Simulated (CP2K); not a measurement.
# PM6 run of C2H6BrFSi (SMILES CC(Br)[SiH2]F)

What is the vertical singlet–triplet gap of C2H6BrFSi at PM6? 

The calculation is run with CP2K 2026.2.

### 1 The molecule

C2H6BrFSi has 11 atoms, charge 0, and is taken as a singlet. As SMILES, `CC(Br)[SiH2]F`. The coordinates come from a GFN2-xTB relaxation. This is one conformer, not always the lowest.

Bond lengths: C1–C2 1.515 Å, C2–Br3 1.982 Å, C2–Si4 1.907 Å, Si4–F5 1.611 Å, C1–H6 1.090 Å, C1–H7 1.089 Å, C1–H8 1.089 Å, C2–H9 1.091 Å, Si4–H10 1.451 Å, Si4–H11 1.452 Å. Some angles: C1–C2–Br3 109.5°, C1–C2–Si4 115.0°, Br3–C2–Si4 105.4°, C2–Si4–F5 106.0°, C1–C2–H9 110.1°, Br3–C2–H9 103.9°, Si4–C2–H9 112.1°, C2–C1–H6 111.4°, C2–C1–H7 111.0°, C2–C1–H8 109.0°.

### 2 Energy and gradient at PM6

File molecule.inp:

```
&GLOBAL
 PROJECT molecule
 RUN_TYPE ENERGY_FORCE
 PRINT_LEVEL MEDIUM
&END GLOBAL

&FORCE_EVAL
 METHOD Quickstep
 &DFT
  CHARGE 0
  MULTIPLICITY 1
  &QS
   METHOD PM6
   EPS_DEFAULT 1.0E-10
   &SE
    &COULOMB
     CUTOFF [angstrom] 50
     RC_RANGE [angstrom] 0
    &END COULOMB
    &EXCHANGE
     CUTOFF [angstrom] 50
     RC_RANGE [angstrom] 0
    &END EXCHANGE
   &END SE
  &END QS
  &POISSON
   PERIODIC NONE
   POISSON_SOLVER ANALYTIC
  &END POISSON
  &SCF
   SCF_GUESS ATOMIC
   EPS_SCF 1.0E-06
   MAX_SCF 30
   &OT ON
    MINIMIZER DIIS
    PRECONDITIONER FULL_SINGLE_INVERSE
   &END OT
   &OUTER_SCF
    EPS_SCF 1.0E-06
    MAX_SCF 8
   &END OUTER_SCF
  &END SCF
  &PRINT
   &MOMENTS
    PERIODIC F
    REFERENCE COM
    MAX_MOMENT 1
   &END MOMENTS
   &MO_CUBES
    NLUMO 1
    NHOMO -1
    WRITE_CUBE F
   &END MO_CUBES
   &HIRSHFELD OFF
   &END HIRSHFELD
  &END PRINT
 &END DFT
 &SUBSYS
  &CELL
   ABC [angstrom] 19.8 19.5 19.4
   PERIODIC NONE
  &END CELL
  &COORD
   C     -1.041580    -0.891830     0.400530
   C      0.138450     0.026200     0.645720
   Br     1.665040    -1.028450     1.343500
   Si     0.803030     0.916500    -0.904500
   F     -0.409800     1.827730    -1.445870
   H     -1.346980    -1.398720     1.315510
   H     -0.800130    -1.647640    -0.345100
   H     -1.880580    -0.301800     0.033630
   H     -0.089600     0.723270     1.453740
   H      1.876600     1.825000    -0.547390
   H      1.085540    -0.050270    -1.949760
  &END COORD
  &TOPOLOGY
   &CENTER_COORDINATES
   &END CENTER_COORDINATES
  &END TOPOLOGY
 &END SUBSYS
 &PRINT
  &FORCES ON
  &END FORCES
 &END PRINT
&END FORCE_EVAL
```

Launch:

```bash
$ OMP_NUM_THREADS=1 cp2k.psmp -i molecule.inp -o molecule.out
```

Output:

```text
CP2K| version string:                                       CP2K version 2026.2
[...]
 GLOBAL| Method name                                                        CP2K
[...]
 GLOBAL| Run type                                                   ENERGY_FORCE
[...]
                             - Atoms:                                         11
[...]
                             - Spherical basis functions:                     36
[...]
 Number of electrons:                                                         32
[...]
     1 OT DIIS     0.80E-01    0.0     0.27099642       -34.4087734239 -3.44E+01
[...]
    16 OT DIIS     0.80E-01    0.0     0.00000088       -40.4624271500 -1.23E-10
  *** SCF run converged in    16 steps ***
  Core-core repulsion energy [eV]:                           2130.90375493193687
  Core Hamiltonian energy [eV]:                             -1781.80095043360734
  Two-electron integral energy [eV]:                        -2900.28288289037346
  Electronic energy [eV]:                                   -3231.94239187879384
  Total energy [eV]:                                        -1101.03863694685697
  Atomic reference energy [eV]:                              1096.48772595889182
  Heat of formation [kcal/mol]:                              -104.94650883158184
[...]
 SE_DIPOLE| Moment [Debye]          0.24903194       0.24441768      -0.04064029
 SE_DIPOLE| Derivative [a.u.]       0.00000000       0.00000000       0.00000000
 *** WARNING in qs_scf_post_se.F:140 :: Printing of MO cube files not ***
 *** implemented for Semi-Empirical method.                           ***
 ENERGY| Total FORCE_EVAL ( QS ) energy [hartree]            -40.462427150103537
 FORCES| Atomic forces [hartree/bohr]
 FORCES|   Atom     x               y               z               |f|
 FORCES|      1  7.22151545E-03  6.69953904E-03 -9.54986355E-04   9.89677259E-03
 FORCES|      2  3.76089079E-03  3.53942982E-04 -1.28839817E-02   1.34263383E-02
 FORCES|      3  7.67183797E-03 -2.88196641E-03  3.35189096E-04   8.20214484E-03
 FORCES|      4 -1.17925211E-02 -3.98948741E-03  8.18721534E-03   1.49000019E-02
 FORCES|      5  4.65681393E-03 -2.02870517E-03  1.07546006E-03   5.19212625E-03
 FORCES|      6 -2.87500945E-03 -3.17176549E-03  3.16080925E-03   5.32132416E-03
 FORCES|      7 -2.00468019E-03 -6.65903377E-03 -3.76759234E-03   7.90924936E-03
 FORCES|      8 -8.57442227E-03  4.48084308E-04 -1.89518002E-03   8.79279273E-03
 FORCES|      9 -3.51027169E-03  1.03246973E-02  9.47305162E-03   1.44450714E-02
 FORCES|     10  2.64658740E-03  1.03535185E-03 -3.01762561E-04   2.85787315E-03
 FORCES|     11  2.79925912E-03 -1.30657256E-04 -2.42822241E-03   3.70798962E-03
 FORCES| Sum     8.04911693E-16 -1.00613962E-15 -5.34294831E-16
 FORCES| Total atomic force                                       1.39487301E-15
[...]
```

Wall time 0.64 s (1 thread of Arm Neoverse V1, shared host).

### 3 The triplet at the same level

File mol.inp:

```
&GLOBAL
    PROJECT mol
    RUN_TYPE ENERGY_FORCE
    PRINT_LEVEL MEDIUM
&END GLOBAL
&FORCE_EVAL
    METHOD QUICKSTEP
    &DFT
        CHARGE 0
        MULTIPLICITY 3
        UNRESTRICTED_KOHN_SHAM T
        &QS
            METHOD PM6
            EPS_DEFAULT 1.0E-10
            &SE
                &COULOMB
                    CUTOFF [angstrom] 50
                    RC_RANGE [angstrom] 0
                &END COULOMB
                &EXCHANGE
                    CUTOFF [angstrom] 50
                    RC_RANGE [angstrom] 0
                &END EXCHANGE
            &END SE
        &END QS
        &POISSON
            PERIODIC NONE
            POISSON_SOLVER ANALYTIC
        &END POISSON
        &SCF
            SCF_GUESS ATOMIC
            EPS_SCF 1.0E-06
            MAX_SCF 80
            ADDED_MOS 2
            &DIAGONALIZATION
                ALGORITHM STANDARD
            &END DIAGONALIZATION
            &MIXING
                METHOD DIRECT_P_MIXING
                ALPHA 0.4
            &END MIXING
        &END SCF
        &PRINT
            &MOMENTS
                PERIODIC F
                REFERENCE COM
                MAX_MOMENT 1
            &END MOMENTS
            &MO ON
                ENERGIES T
                OCCUPATION_NUMBERS T
                NDIGITS 6
                &EACH
                    QS_SCF 0
                &END EACH
                ADD_LAST NUMERIC
            &END MO
            &HIRSHFELD OFF
            &END HIRSHFELD
        &END PRINT
    &END DFT
    &SUBSYS
        &CELL
            ABC [angstrom] 19.8 19.5 19.4
            PERIODIC NONE
        &END CELL
        &COORD
            C     -1.041580    -0.891830     0.400530
            C      0.138450     0.026200     0.645720
            Br     1.665040    -1.028450     1.343500
            Si     0.803030     0.916500    -0.904500
            F     -0.409800     1.827730    -1.445870
            H     -1.346980    -1.398720     1.315510
            H     -0.800130    -1.647640    -0.345100
            H     -1.880580    -0.301800     0.033630
            H     -0.089600     0.723270     1.453740
            H      1.876600     1.825000    -0.547390
            H      1.085540    -0.050270    -1.949760
        &END COORD
        &TOPOLOGY
            &CENTER_COORDINATES
            &END CENTER_COORDINATES
        &END TOPOLOGY
    &END SUBSYS
    &PRINT
        &FORCES ON
        &END FORCES
    &END PRINT
&END FORCE_EVAL
```

Launch:

```bash
$ OMP_NUM_THREADS=1 cp2k.psmp -i mol.inp > mol.out 2>&1
```

Output:

```text
CP2K| version string:                                       CP2K version 2026.2
[...]
 GLOBAL| Method name                                                        CP2K
[...]
 GLOBAL| Run type                                                   ENERGY_FORCE
[...]
                             - Atoms:                                         11
[...]
                             - Spherical basis functions:                     36
[...]
 Number of electrons:                                                         17
[...]
     1 P_Mix/Diag. 0.40E+00    0.0     0.35794076       -34.1617745947 -3.42E+01
[...]
    33 DIIS/Diag.  0.27E-06    0.0     0.00000091       -40.3550015547 -1.26E-12
  *** SCF run converged in    33 steps ***
  Core-core repulsion energy [eV]:                           2130.90375493193687
  Core Hamiltonian energy [eV]:                             -1777.31509899334219
  Two-electron integral energy [eV]:                        -2903.40818755081546
  Electronic energy [eV]:                                   -3229.01919276874969
  Total energy [eV]:                                        -1098.11543783681304
  Atomic reference energy [eV]:                              1096.48772595889182
  Heat of formation [kcal/mol]:                               -37.53593059131799
[...]
 SE_DIPOLE| Moment [Debye]         -0.17098918       0.24253554      -0.01400666
 SE_DIPOLE| Derivative [a.u.]       0.00000000       0.00000000       0.00000000
 ENERGY| Total FORCE_EVAL ( QS ) energy [hartree]            -40.355001554698980
 FORCES| Atomic forces [hartree/bohr]
 FORCES|   Atom     x               y               z               |f|
 FORCES|      1  1.00572329E-02  1.33583531E-02 -1.05516063E-02   1.97719480E-02
 FORCES|      2 -2.11444041E-02 -4.99318646E-03 -5.64169943E-03   2.24465255E-02
 FORCES|      3  2.52438977E-02 -1.24627749E-02  6.32121364E-03   2.88536457E-02
 FORCES|      4 -1.03467120E-02 -5.43452111E-03  1.38485447E-02   1.81210005E-02
 FORCES|      5  3.53473818E-03 -9.96285477E-04  2.15034732E-05   3.67252245E-03
 FORCES|      6 -1.02133085E-03 -1.57774057E-03  3.34527434E-03   3.83708775E-03
 FORCES|      7 -1.94196197E-03 -7.10115824E-03 -2.72146039E-03   7.84882229E-03
 FORCES|      8 -9.16419338E-03 -6.86895813E-04 -1.28737235E-03   9.27963327E-03
 FORCES|      9  1.41755886E-03  1.70111043E-02  1.37592938E-03   1.71254292E-02
 FORCES|     10  1.73123041E-03  2.01820149E-03 -1.54081032E-03   3.07317303E-03
 FORCES|     11  1.63394427E-03  8.64903619E-04 -3.16951675E-03   3.66928720E-03
 FORCES| Sum     1.24900090E-16 -7.49400542E-16 -1.04083409E-15
 FORCES| Total atomic force                                       1.28861817E-15
[...]
```

Wall time 0.34 s (1 thread of Arm Neoverse V1, shared host).

### 4 Summary of results

At PM6:

| quantity | value |
| --- | --- |
| singlet: total energy | -40.46243 Eh |
| singlet: dipole moment | 0.35 D |
| singlet: heat of formation at this unrelaxed shape | -104.9 kcal/mol |
| singlet: largest force on an atom | 0.766 eV/Å |
| triplet: total energy | -40.35500 Eh |
| triplet: dipole moment | 0.30 D |
| triplet: HOMO energy (highest over α and β) | -7.48 eV |
| triplet: LUMO energy (lowest over α and β) | -3.41 eV |
| triplet: heat of formation at this unrelaxed shape | -37.5 kcal/mol |
| triplet: largest force on an atom | 1.484 eV/Å |
| vertical energy of the triplet above the singlet | 2.923 eV |

What this shows: At this shape the triplet lies 2.92 eV (282 kJ/mol) above the singlet. The largest force (singlet) is 0.77 eV/Å: the shape isn't a stationary point for this species at this level.
